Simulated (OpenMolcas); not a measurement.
# AlGeNH4O (SMILES [NH2][GeH]1[O][AlH]1), step by step

Wanted: a series of 9 runs (UHF/6-31G*, CASSCF(2,2)/6-31G*, CASPT2(2,2)/6-31G*, CASPT2[IPEA 0](2,2)/6-31G*, SC-NEVPT2(2,2)/6-31G*, PC-NEVPT2(2,2)/6-31G*, MC-PDFT[tPBE](2,2)/6-31G*, MC-PDFT[ftPBE](2,2)/6-31G*, and more) of AlGeNH4O. 

The calculation is run with OpenMolcas 26.06.

## 1. The molecule

AlGeNH4O has 8 atoms, charge 0, and is taken as a singlet. SMILES: `[NH2][GeH]1[O][AlH]1`. The N1–H5 distance was set to 1.514 Å, away from the relaxed value. At this shape a bond of the SMILES string is far longer than usual.

Bond lengths: N1–Ge2 1.822 Å, Ge2–O3 1.896 Å, Ge2–Al4 2.331 Å, O3–Al4 1.699 Å, N1–H6 1.008 Å, Ge2–H7 1.543 Å, Al4–H8 1.577 Å. Some angles: N1–Ge2–O3 114.7°, N1–Ge2–Al4 126.9°, O3–Ge2–Al4 46.0°, Ge2–O3–Al4 80.7°, Ge2–Al4–O3 53.4°, N1–Ge2–H7 103.9°, O3–Ge2–H7 108.8°, Al4–Ge2–H7 128.4°, Ge2–N1–H6 117.5°, Ge2–Al4–H8 168.5°. A long bond or contact: N1–H5 1.514 Å.

## 2. The energy at UHF/6-31G(d) (spherical functions) (run 1)

Input file step1.inp:

```
>>> EXPORT MOLCAS_PRINT=2

&GATEWAY
  BasLib = $CurrDir
  Coord
  8
  angstrom
  N       -1.169755       0.857386       0.465649
  Ge       0.070045      -0.472914       0.578149
  O        1.008445      -0.819014      -1.032251
  Al       0.262445      -2.329914      -0.817851
  H       -0.662600       2.276400       0.611900
  H       -1.851155       0.798186      -0.274851
  H        1.068845       0.038886       1.636649
  H        0.182645      -3.717114      -1.564351
  Basis = 6-31Gs
  Group = NoSym

&SEWARD

&SCF
  UHF
  Scramble = 0.25
  PrOrbitals = 1 2
```

The basis set 6-31G* is read from a file made from the Basis Set Exchange's data (not shown).

Run with:

```bash
$ export MOLCAS_MEM=1860
$ pymolcas step1.inp > step1.log
```

The log of the run:

```text
--- Start Module: gateway ---
[...]
--- Stop Module: gateway /rc=_RC_ALL_IS_WELL_ ---
--- Start Module: seward ---
[...]
      Basis functions           86
--- Stop Module: seward /rc=_RC_ALL_IS_WELL_ ---
[...]
--- Start Module: scf ---
[...]
       Convergence after  39 Iterations
[...]
::    Total SCF energy                              -2448.5303443851
[...]
      Total spin, S                                     0.1010761225
[...]
      Total electronic charge=   64.000000
      Total            charge=   -0.000000
[...]
      Dipole Moment (debye):
      Origin of the operator (angstrom)=    0.0796   -0.7376    0.0822
                   X= -1.1848E+00               Y= -1.6756E+00               Z= -5.8694E-03           Total=  2.0522E+00
      Quadrupole Moment (debye*angstrom):
[...]
--- Stop Module: scf /rc=_RC_ALL_IS_WELL_ ---
[...]
```

Wall time 20 s (1 thread of Intel Xeon Platinum 8259CL at 2.50GHz (Skylake/Cascade Lake), shared host); peak memory 0.47 GiB.

## 3. A single-point energy at CASSCF(2,2)/6-31G(d) (spherical functions) (run 2)

Input file step2.inp:

```
&gateway
 baslib=$CurrDir
 coord
 8
 angstrom
 N       -1.169755       0.857386       0.465649
 Ge       0.070045      -0.472914       0.578149
 O        1.008445      -0.819014      -1.032251
 Al       0.262445      -2.329914      -0.817851
 H       -0.662600       2.276400       0.611900
 H       -1.851155       0.798186      -0.274851
 H        1.068845       0.038886       1.636649
 H        0.182645      -3.717114      -1.564351
 basis=6-31Gs
 group=NoSym

&seward

&rasscf
 fileorb=$CurrDir/step1.UnaOrb
 spin=1
 nactel=2 0 0
 inactive=31
 ras2=2
 orblisting=Few
```

The basis set 6-31G* is read from a file made from the Basis Set Exchange's data (not shown).

Run with:

```bash
$ export MOLCAS_MEM=1860
$ pymolcas step2.inp > step2.log
```

The log of the run:

```text
--- Start Module: gateway ---
[...]
--- Stop Module: gateway /rc=_RC_ALL_IS_WELL_ ---
--- Start Module: seward ---
[...]
      Basis functions           86
--- Stop Module: seward /rc=_RC_ALL_IS_WELL_ ---
[...]
--- Start Module: rasscf ---
[...]
      Number of active orbitals                  2
[...]
      Spin quantum number                      0.0
[...]
      Active orbitals                            2
[...]
      Number of CSFs                             3
[...]
      Number of root(s) required                 1
[...]
      Convergence after 14 iterations
[...]
      printout of CI-coefficients larger than  0.05 for root  1
      energy=   -2448.569033
      conf/sym  11     Coeff  Weight
             1  20   0.97570 0.95198
             3  02  -0.21912 0.04802
      Natural orbitals and occupation numbers for root  1
      sym 1:   1.903969   0.096031
      ************************************************************************************************************************
      *                                                    Final results                                                     *
[...]
::    RASSCF root number  1 Total energy:  -2448.56903306
[...]
      Total electronic charge=   64.000000
      Total            charge=   -0.000000
[...]
      Dipole Moment (debye):
      Origin of the operator (angstrom)=    0.0796   -0.7376    0.0822
                   X= -1.2078E+00               Y= -1.8342E+00               Z= -3.2885E-02           Total=  2.1964E+00
      Quadrupole Moment (debye*angstrom):
[...]
--- Stop Module: rasscf /rc=_RC_ALL_IS_WELL_ ---
[...]
```

Run time: 13 s. Hardware: 1 thread of Intel Xeon Platinum 8259CL at 2.50GHz (Skylake/Cascade Lake), shared host; peak memory 0.47 GiB.

Runs 3 to 8 aren't shown in full; the table further down has their settings and results.

## 4. The energy at MRCI(2,2)/6-31G(d) (spherical functions) (run 9)

Input file step9.input:

```
&GATEWAY
  BasLib=$CurrDir
  Coord
  8
  angstrom
  N       -1.169755       0.857386       0.465649
  Ge       0.070045      -0.472914       0.578149
  O        1.008445      -0.819014      -1.032251
  Al       0.262445      -2.329914      -0.817851
  H       -0.662600       2.276400       0.611900
  H       -1.851155       0.798186      -0.274851
  H        1.068845       0.038886       1.636649
  H        0.182645      -3.717114      -1.564351
  Basis=6-31Gs
  Group=NoSym

&SEWARD

&RASSCF
  FileOrb=$CurrDir/step2.RasOrb
  Spin=1
  Nactel=2 0 0
  Inactive=31
  Ras2=2
  OrbListing=Few

&MOTRA
  LumOrb
  Frozen=16

&GUGA
  Electrons=32
  Spin=1
  Inactive=15
  Active=2
  CIAll=1

&MRCI
  SDCI
```

The basis set 6-31G* is read from a file made from the Basis Set Exchange's data (not shown).

Run with:

```bash
$ export MOLCAS_MEM=1860
$ pymolcas step9.input > step9.log
```

The log of the run:

```text
--- Start Module: gateway ---
[...]
--- Stop Module: gateway /rc=_RC_ALL_IS_WELL_ ---
[...]
      Basis functions           86
[...]
      Number of active orbitals                  2
[...]
      Spin quantum number                      0.0
[...]
      Active orbitals                            2
[...]
      Number of CSFs                             3
[...]
      Number of root(s) required                 1
[...]
      Convergence after  4 iterations
[...]
      printout of CI-coefficients larger than  0.05 for root  1
      energy=   -2448.569033
      conf/sym  11     Coeff  Weight
             1  20   0.97570 0.95198
             3  02  -0.21913 0.04802
      Natural orbitals and occupation numbers for root  1
      sym 1:   1.903968   0.096032
      ************************************************************************************************************************
      *                                                    Final results                                                     *
[...]
::    RASSCF root number  1 Total energy:  -2448.56903306
[...]
      Dipole Moment (debye):
      Origin of the operator (angstrom)=    0.0796   -0.7376    0.0822
                   X= -1.2078E+00               Y= -1.8342E+00               Z= -3.2889E-02           Total=  2.1964E+00
      Quadrupole Moment (debye*angstrom):
[...]
      *** WARNING: Default frozen orbitals is overwritten by user input.
      *** Default values:  18
[...]
--- Start Module: guga ---
[...]
--- Stop Module: guga /rc=_RC_ALL_IS_WELL_ ---
--- Start Module: mrci ---
[...]
       (But an ACPF correction will be computed)
       USE THE DEFAULT ACPF G-VALUE GFAC=   6.2500000000000000E-002
[...]
                      CI ENERGY: -2449.11999985
[...]
                ACPF CORRECTION:    -0.07632801
[...]
      Total electronic charge=   64.000000
      Total            charge=    0.000000
[...]
     ACPF CORRECTION:     -0.07632801
[...]
  CI State   1     Total energy:  -2449.11999985     QDav:     -0.08217549     QACPF:     -0.07632801
[...]
--- Stop Module: mrci /rc=_RC_ALL_IS_WELL_ ---
[...]
```

Wall time 71 s (1 thread of Intel Xeon Platinum 8259CL at 2.50GHz (Skylake/Cascade Lake), shared host); peak memory 0.47 GiB.

## 5. Overview of the runs

```
run                                             level  scramble           active rule   energy (Eh)  dipole moment (D) of the reference  wall time
  1                  UHF/6-31G* (spherical functions)      0.25                     –  -2448.530344                                2.05       20 s
  2          CASSCF(2,2)/6-31G* (spherical functions)         –  uhf natural orbitals  -2448.569033                                2.20       13 s
  3          CASPT2(2,2)/6-31G* (spherical functions)         –  uhf natural orbitals  -2449.201500                                2.20       11 s
  4  CASPT2[IPEA 0](2,2)/6-31G* (spherical functions)         –  uhf natural orbitals  -2449.203126                                2.20       12 s
  5       SC-NEVPT2(2,2)/6-31G* (spherical functions)         –  uhf natural orbitals  -2449.201355                                2.20       11 s
  6       PC-NEVPT2(2,2)/6-31G* (spherical functions)         –  uhf natural orbitals  -2449.201474                                2.20       11 s
  7   MC-PDFT[tPBE](2,2)/6-31G* (spherical functions)         –  uhf natural orbitals  -2450.803828                                2.20       11 s
  8  MC-PDFT[ftPBE](2,2)/6-31G* (spherical functions)         –  uhf natural orbitals  -2451.178299                                2.20       10 s
  9            MRCI(2,2)/6-31G* (spherical functions)         –  uhf natural orbitals  -2449.120000                                2.20       71 s
```

## 6. Results

| quantity | value |
| --- | --- |
| run 9, MRCI(2,2)/6-31G*: total energy | -2449.12000 Eh |
| run 9, MRCI(2,2)/6-31G*: dipole moment (CASSCF density) | 2.20 D |

**Reading.** Below the UHF energy at the same shape and in the same basis (6-31G*): CASSCF(2,2) -38.7 mEh; CASPT2(2,2) -671.2 mEh; CASPT2[IPEA 0](2,2) -672.8 mEh; SC-NEVPT2(2,2) -671.0 mEh; PC-NEVPT2(2,2) -671.1 mEh; MRCI(2,2) -589.7 mEh. Active-space methods hold only the correlation inside their space unless a perturbation or CI step follows. Spin contamination of the reference: run 1 ⟨S²⟩ = 0.11. All runs together took 2.8 min, the longest 71 s.
